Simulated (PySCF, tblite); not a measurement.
# C₅H₉F₃SeSi: geometry, infrared bands and NMR shifts

What infrared bands and NMR shifts should C₅H₉F₃SeSi (`CC[Se]C/C(F)=C(\F)[SiH2]F`) show?

Programs: tblite 0.8.0 and PySCF 2.14.0, with density-fitted response routines of our own. Each step states its level of theory. These are calculated values for one molecule in the gas phase, unless marked as measured. Atoms count from 0, in the outputs and in this text.

**1. The molecule as given**

19 atoms, charge 0, multiplicity 1; geometry from: force field or distance geometry start.

Bonds of the start (Å): C0–C1 1.50, C1–Se2 1.97, Se2–C3 1.96, C3–C4 1.49, C4–F5 1.37, C4–C6 1.32, C6–F7 1.35, C6–Si8 1.85, Si8–F9 1.69, C0–H10 1.12, C0–H11 1.10, C0–H12 1.11, C1–H13 1.11, C1–H14 1.11, C3–H15 1.09, C3–H16 1.10, Si8–H17 1.49, Si8–H18 1.47.

**2. Geometry optimisation with GFN2-xTB**

The job: settings as JSON, then the geometry in Å.

```
{"job": {"kind": "relax", "xc": "GFN2-xTB", "basis": "xTB"}, "charge": 0, "multiplicity": 1}
C     -3.731500    -0.349900     0.466600
C     -2.400200     0.288300     0.727800
Se    -1.050400    -1.046100     0.184300
C      0.090900    -0.250800    -1.194600
C      1.241100     0.345200    -0.450900
F      0.932400     1.326700     0.448800
C      2.502300    -0.002900    -0.646900
F      2.909900    -0.959000    -1.514600
Si     3.789800     0.862600     0.359900
F      3.915200     0.174300     1.897400
H     -4.595000     0.331400     0.655000
H     -3.783800    -1.251200     1.102700
H     -3.706100    -0.675800    -0.597100
H     -2.271900     0.579600     1.787100
H     -2.243000     1.164200     0.065000
H     -0.484800     0.493500    -1.753900
H      0.377700    -1.069700    -1.871900
H      3.386300     2.276800     0.604300
H      5.111300     0.802400    -0.276700
```

Command:

```console
$ OMP_NUM_THREADS=1 python probes_run.py task.json out
```

One launch serves the whole session: the jobs run in the order shown.

Log:

```text
step      E/eV     max force
  0    -936.26514    2.470
  1    -936.48101    1.169
  2    -936.59135    0.991
  3    -936.62564    0.536
  4    -936.64912    0.342
  5    -936.66061    0.265
  6    -936.67772    0.289
  7    -936.69215    0.281
  8    -936.70770    0.314
  9    -936.72055    0.294
 10    -936.73293    0.249
 11    -936.74375    0.239
 12    -936.75351    0.252
 13    -936.76218    0.223
 14    -936.76945    0.216
 15    -936.77555    0.188
 16    -936.78017    0.128
 17    -936.78331    0.110
 18    -936.78571    0.110
 19    -936.78807    0.130
 20    -936.79061    0.134
 21    -936.79276    0.096
 22    -936.79418    0.091
 23    -936.79527    0.087
 24    -936.79654    0.090
 25    -936.79800    0.096
 26    -936.79937    0.085
 27    -936.80046    0.089
 28    -936.80147    0.084
 29    -936.80269    0.091
 30    -936.80397    0.083
 31    -936.80496    0.078
 32    -936.80560    0.065
 33    -936.80617    0.057
 34    -936.80691    0.067
 35    -936.80773    0.080
 36    -936.80842    0.073
 37    -936.80898    0.056
 38    -936.80957    0.055
 39    -936.81027    0.060
 40    -936.81099    0.065
 41    -936.81158    0.073
 42    -936.81205    0.056
 43    -936.81251    0.059
 44    -936.81299    0.056
 45    -936.81343    0.049
 46    -936.81380    0.062
 47    -936.81411    0.049
 48    -936.81438    0.048
 49    -936.81463    0.046
 50    -936.81494    0.064
 51    -936.81537    0.092
 52    -936.81594    0.093
 53    -936.81653    0.058
 54    -936.81702    0.052
 55    -936.81748    0.055
 56    -936.81805    0.079
 57    -936.81880    0.081
 58    -936.81962    0.070
 59    -936.82039    0.062
 60    -936.82121    0.066
 61    -936.82217    0.088
 62    -936.82315    0.071
 63    -936.82388    0.047
 64    -936.82432    0.044
 65    -936.82464    0.043
 66    -936.82498    0.044
 67    -936.82530    0.049
 68    -936.82558    0.041
 69    -936.82586    0.048
 70    -936.82628    0.045
 71    -936.82662    0.045
 72    -936.82706    0.043
 73    -936.82741    0.043
 74    -936.82771    0.046
 75    -936.82800    0.036
 76    -936.82835    0.044
 77    -936.82880    0.047
 78    -936.82933    0.055
 79    -936.82991    0.051
 80    -936.83052    0.053
 81    -936.83121    0.062
 82    -936.83201    0.066
 83    -936.83287    0.067
 84    -936.83375    0.063
 85    -936.83452    0.069
 86    -936.83522    0.084
 87    -936.83584    0.065
 88    -936.83651    0.049
 89    -936.83680    0.043
 90    -936.83715    0.046
 91    -936.83747    0.048
 92    -936.83775    0.036
 93    -936.83791    0.022
 94    -936.83799    0.022
 95    -936.83805    0.018
 96    -936.83812    0.021
 97    -936.83822    0.023
 98    -936.83831    0.021
 99    -936.83838    0.022
100    -936.83842    0.019
101    -936.83847    0.016
102    -936.83853    0.016
103    -936.83860    0.019
104    -936.83868    0.021
105    -936.83878    0.023
106    -936.83889    0.024
107    -936.83901    0.025
108    -936.83916    0.032
109    -936.83934    0.022
110    -936.83951    0.024
111    -936.83962    0.017
112    -936.83968    0.016
113    -936.83974    0.015
114    -936.83981    0.023
115    -936.83989    0.024
116    -936.83994    0.014
117    -936.83997    0.011
118    -936.84000    0.012
119    -936.84004    0.016
120    -936.84008    0.019
121    -936.84013    0.017
122    -936.84016    0.013
123    -936.84018    0.012
124    -936.84020    0.010
```

Along the way: (not every step is listed)

| step | energy from step 0 (eV) | largest force (eV/Å) |
| --- | --- | --- |
| 0 | 0.0000 | 2.4702 |
| 1 | -0.2159 | 1.1691 |
| 2 | -0.3262 | 0.9908 |
| 3 | -0.3605 | 0.5356 |
| 4 | -0.3840 | 0.3424 |
| 5 | -0.3955 | 0.2649 |
| 6 | -0.4126 | 0.2888 |
| 7 | -0.4270 | 0.2814 |
| 8 | -0.4426 | 0.3142 |
| 19 | -0.5229 | 0.1299 |
| 30 | -0.5388 | 0.0834 |
| 41 | -0.5464 | 0.0726 |
| 52 | -0.5508 | 0.0932 |
| 63 | -0.5587 | 0.0474 |
| 74 | -0.5626 | 0.0457 |
| 85 | -0.5694 | 0.0693 |
| 96 | -0.5730 | 0.0210 |
| 107 | -0.5739 | 0.0248 |
| 118 | -0.5749 | 0.0116 |
| 119 | -0.5749 | 0.0164 |
| 120 | -0.5749 | 0.0194 |
| 121 | -0.5750 | 0.0169 |
| 122 | -0.5750 | 0.0128 |
| 123 | -0.5750 | 0.0117 |
| 124 | -0.5751 | 0.0096 |

Close pairs (by a distance rule), those that changed most:

| bond | before (Å) | after (Å) | change (Å) |
| --- | --- | --- | --- |
| Si8–F9 | 1.689 | 1.607 | -0.082 |
| C6–Si8 | 1.849 | 1.894 | +0.045 |
| Si8–H17 | 1.491 | 1.449 | -0.042 |
| Se2–C3 | 1.959 | 2.001 | +0.042 |
| C0–H10 | 1.116 | 1.089 | -0.027 |
| C0–H12 | 1.113 | 1.088 | -0.025 |
| C1–H14 | 1.110 | 1.089 | -0.021 |
| C3–C4 | 1.494 | 1.474 | -0.019 |

The next job starts from the end point, and lists it.

**3. Infrared spectrum with GFN2-xTB**

The job: settings as JSON, then the geometry in Å.

```
{"job": {"kind": "ir", "xc": "GFN2-xTB", "basis": "xTB"}, "charge": 0, "multiplicity": 1}
C     -3.595123    -0.165583     0.585861
C     -2.094120     0.026432     0.677653
Se    -1.107158    -1.455264    -0.208380
C      0.048476    -0.373159    -1.431459
C      1.072324     0.384566    -0.688882
F      0.637629     1.558494    -0.170395
C      2.341107     0.049136    -0.452194
F      2.772075    -1.115173    -0.998364
Si     3.634626     1.025236     0.528455
F      3.750481     0.331435     1.973054
H     -4.102493     0.663333     1.076861
H     -3.896625    -1.091857     1.071608
H     -3.915818    -0.203046    -0.453212
H     -1.762942     0.052606     1.716152
H     -1.782754     0.944351     0.181826
H     -0.613486     0.292873    -1.985927
H      0.514282    -1.101180    -2.093670
H      3.161999     2.373678     0.767969
H      4.927715     0.842701    -0.104418
```

Log:

```text
mode    cm-1     km/mol
  1     -50.5      0.11
  2      -5.2      1.98
  3      22.0      0.32
  4      47.2      0.18
  5      55.9      0.85
  6     122.5      1.42
  7     138.4      9.15
  8     164.7      5.51
  9     185.3     12.44
 10     228.8      0.40
 11     260.1      2.70
 12     275.0      8.57
 13     352.4     10.01
 14     383.1     27.08
 15     437.3      9.16
 16     479.6     21.52
 17     533.1      4.16
 18     536.3    123.25
 19     575.3      2.56
 20     597.9     19.74
 21     616.8      1.77
 22     715.8    114.05
 23     741.6    327.08
 24     749.0      6.06
 25     815.1      5.40
 26     828.7    232.18
 27     957.3     38.82
 28     998.7      1.68
 29    1007.0      6.92
 30    1073.3      0.24
 31    1087.4     40.07
 32    1139.3    189.12
 33    1154.4     14.15
 34    1219.8     42.59
 35    1224.3     10.47
 36    1233.7     57.28
 37    1390.7      6.10
 38    1405.1      7.58
 39    1435.5      0.39
 40    1486.2      6.03
 41    1492.5      2.60
 42    1673.7     84.58
 43    2375.2    259.31
 44    2397.7    174.78
 45    2968.6      2.75
 46    2975.8     16.21
 47    2994.7      5.23
 48    3006.8      1.06
 49    3018.8     36.79
 50    3028.1     24.32
 51    3033.8     15.54
```

Which atoms move in the most intense modes:

| cm⁻¹ | km/mol | atoms |
| --- | --- | --- |
| 536 | 123.2 | H18 25 %, H17 23 %, Si8 16 % |
| 716 | 114.0 | H18 47 %, H17 45 % |
| 742 | 327.1 | H17 48 %, H18 42 % |
| 829 | 232.2 | F9 57 %, Si8 40 % |
| 1139 | 189.1 | C6 52 %, F7 21 %, H15 14 % |
| 1674 | 84.6 | C4 53 %, C6 44 % |
| 2375 | 259.3 | H18 96 % |
| 2398 | 174.8 | H17 96 % |

**4. Shielding tensors: PBE0/pcSseg-1**

The job, as its differences from that of step 3:

```diff
@@ -1,2 +1,2 @@
-{"job": {"kind": "ir", "xc": "GFN2-xTB", "basis": "xTB"}, "charge": 0, "multiplicity": 1}
+{"job": {"kind": "nmr", "xc": "PBE0", "basis": "pcSseg-1"}, "charge": 0, "multiplicity": 1}
 C     -3.595123    -0.165583     0.585861
```

Method: GIAO PBE0/pcSseg-1 NMR shielding, non-relativistic, gas phase.

Log:

```text
coarse grid: 77792 points
cycle   1  E = -3185.1896564234  dE =  4.140e-03  |g| = 1.014e+00  |ddm| = 4.048e+00
cycle   2  E = -3185.0689823292  dE =  1.207e-01  |g| = 1.255e+00  |ddm| = 1.545e+00
cycle   3  E = -3185.2956163552  dE = -2.266e-01  |g| = 2.267e-01  |ddm| = 1.118e+00
cycle   4  E = -3185.3030372041  dE = -7.421e-03  |g| = 5.561e-02  |ddm| = 1.824e-01
cycle   5  E = -3185.3034603285  dE = -4.231e-04  |g| = 2.053e-02  |ddm| = 5.915e-02
cycle   6  E = -3185.3035578440  dE = -9.752e-05  |g| = 5.533e-03  |ddm| = 2.307e-02
cycle   7  E = -3185.3035642692  dE = -6.425e-06  |g| = 1.594e-03  |ddm| = 5.936e-03
final grid: 164200 points
cycle   8  E = -3185.3035936773  dE =  7.810e-07  |g| = 2.506e-03  |ddm| = 4.795e-03
cycle   9  E = -3185.3035912377  dE =  2.440e-06  |g| = 4.108e-03  |ddm| = 6.309e-03
cycle  10  E = -3185.3035952089  dE = -3.971e-06  |g| = 3.610e-04  |ddm| = 3.781e-03
cycle  11  E = -3185.3035952413  dE = -3.243e-08  |g| = 5.997e-05  |ddm| = 3.955e-04
cycle  12  E = -3185.3035952419  dE = -5.666e-10  |g| = 1.187e-05  |ddm| = 5.136e-05
converged SCF energy = -3185.3035952419

GIAO shielding tensors (ppm)
atom      isotropic    diamagn.    paramagn.     s11        s22        s33       span
  0 C      167.394     244.621     -77.228    147.803    166.874    187.504     39.700
  1 C      153.783     249.600     -95.817    128.843    155.224    177.282     48.439
  2 Se    1349.662    2999.904   -1650.243    900.668   1317.328   1830.989    930.321
  3 C      155.476     249.905     -94.430    146.376    152.291    167.760     21.385
  4 C        5.946     252.894    -246.948    -98.482     43.290     73.030    171.513
  5 F      314.926     478.466    -163.540    251.005    333.597    360.176    109.171
  6 C       25.452     253.312    -227.859    -42.856     38.213     81.000    123.856
  7 F      348.002     475.492    -127.490    266.271    350.430    427.304    161.033
  8 Si     367.095     877.428    -510.333    329.316    348.421    423.547     94.232
  9 F      393.361     468.184     -74.823    360.105    386.670    433.309     73.204
 10 H       30.197      26.776       3.421     24.756     27.119     38.717     13.961
 11 H       30.421      28.192       2.229     25.750     28.548     36.966     11.216
 12 H       30.236      28.628       1.608     25.693     29.236     35.781     10.088
 13 H       28.308      32.751      -4.442     21.816     28.372     34.738     12.922
 14 H       29.171      33.900      -4.730     21.788     31.070     34.655     12.867
 15 H       28.395      30.841      -2.446     22.414     27.704     35.066     12.652
 16 H       28.227      30.873      -2.646     22.676     26.409     35.596     12.920
 17 H       26.296      28.904      -2.608     22.890     25.845     30.152      7.262
 18 H       26.420      26.770      -0.351     23.180     24.819     31.259      8.079
```

Run time: 1.9 min. Hardware: 1 thread of Arm Neoverse N1, shared host; peak memory 1.2 GiB.

The references, computed at this level on geometries of the same kind, shield at (ppm): 1H TMS 31.72, 13C TMS 186.9, 29Si TMS 349.2, 19F CFCl3 170.9, 77Se Me2Se 1758. Their shielding less the atom's gives the shift. The references are single molecules in the gas phase, so shifts against H2O, NH3, PH3, H3PO4 or CFCl3 are not on the usual liquid scales and can be off by tens of ppm. Atoms listed in one row are averaged.

| atoms | environment | σ (ppm) | δ (ppm) |
| --- | --- | --- | --- |
| C4 | fully substituted alkene carbon | 5.9 | 181.0 |
| C6 | fully substituted alkene carbon | 25.5 | 161.5 |
| C1 | sp3 CH2 bonded to Se | 153.8 | 33.1 |
| C3 | allylic sp3 CH2 bonded to Se | 155.5 | 31.4 |
| C0 | methyl carbon | 167.4 | 19.5 |
| H17, H18 | hydrogen on a silicon bonded to C, F | 26.36 | 5.36 |
| H15, H16 | hydrogen on an allylic sp3 CH2 bonded to Se | 28.31 | 3.41 |
| H13, H14 | hydrogen on an sp3 CH2 bonded to Se | 28.74 | 2.98 |
| H10, H11, H12 | hydrogen on a methyl carbon | 30.28 | 1.43 |
| Se2 | selenium bonded to 2 C | 1350 | 409 |
| F5 | vinylic fluorine | 314.9 | -144.0 |
| F7 | vinylic fluorine | 348.0 | -177.1 |
| F9 | fluorine bonded to Si | 393.4 | -222.4 |
| Si8 | silicon bonded to C, F, 2 H | 367.1 | -17.9 |

The run also stored atomic charges by several schemes (e):

| atoms | Mulliken | IAO | Hirshfeld | ESP fit |
| --- | --- | --- | --- | --- |
| C0 | -0.25 | -0.42 | -0.12 | -0.41 |
| C1 | -0.33 | -0.35 | -0.08 | 0.12 |
| Se2 | -0.09 | 0.11 | 0.04 | -0.11 |
| C3 | -0.27 | -0.39 | -0.10 | -0.63 |
| C4 | 0.23 | 0.27 | 0.07 | 0.35 |
| F5 | -0.28 | -0.27 | -0.06 | -0.19 |
| C6 | -0.05 | -0.08 | -0.05 | -0.24 |
| F7 | -0.28 | -0.27 | -0.08 | -0.08 |
| Si8 | 0.96 | 1.09 | 0.42 | 0.64 |
| F9 | -0.42 | -0.54 | -0.21 | -0.29 |

Mayer bond orders: C0–C1 1.03, C1–Se2 0.99, Se2–C3 1.01, C3–C4 1.01, C4–F5 0.93, C4–C6 1.66, C6–F7 0.89, C6–Si8 0.86, Si8–F9 0.94.

**5. Results**

| quantity | value |
| --- | --- |
| strongest single infrared mode (GFN2-xTB) | 742 cm⁻¹, 327 km/mol |
| zero-point energy (GFN2-xTB) | 79.5 kcal/mol |
| 13C shifts against TMS (PBE0/pcSseg-1) | 181.0, 161.5, 33.1, 31.4, 19.5 ppm |
| 1H shifts against TMS (PBE0/pcSseg-1, means over atoms taken as alike) | 5.36, 3.41, 2.98, 1.43 ppm |
| 77Se shifts against Me2Se (PBE0/pcSseg-1) | 409 ppm |
| 19F shifts against CFCl3 (PBE0/pcSseg-1) | -144.0, -177.1, -222.4 ppm |
| 29Si shifts against TMS (PBE0/pcSseg-1) | -17.9 ppm |

In words: Over 124 steps the energy fell by 0.575 eV; of the close pairs, Si8–F9 changed most, 1.689 to 1.607 Å. The lowest mode is imaginary (50i cm⁻¹), so the xTB geometry is not a minimum. The strongest single mode, at 742 cm⁻¹, moves mainly H17 and H18. Unscaled tight-binding wavenumbers are off by several per cent, some by more. Its intensities can rank the bands wrongly. At PBE0/pcSseg-1: The widest tensor belongs to Se2: span 930 ppm, with a paramagnetic part of -1650 ppm. Spin-orbit coupling is left out, which matters for shieldings and couplings at and beside the heavy atoms.
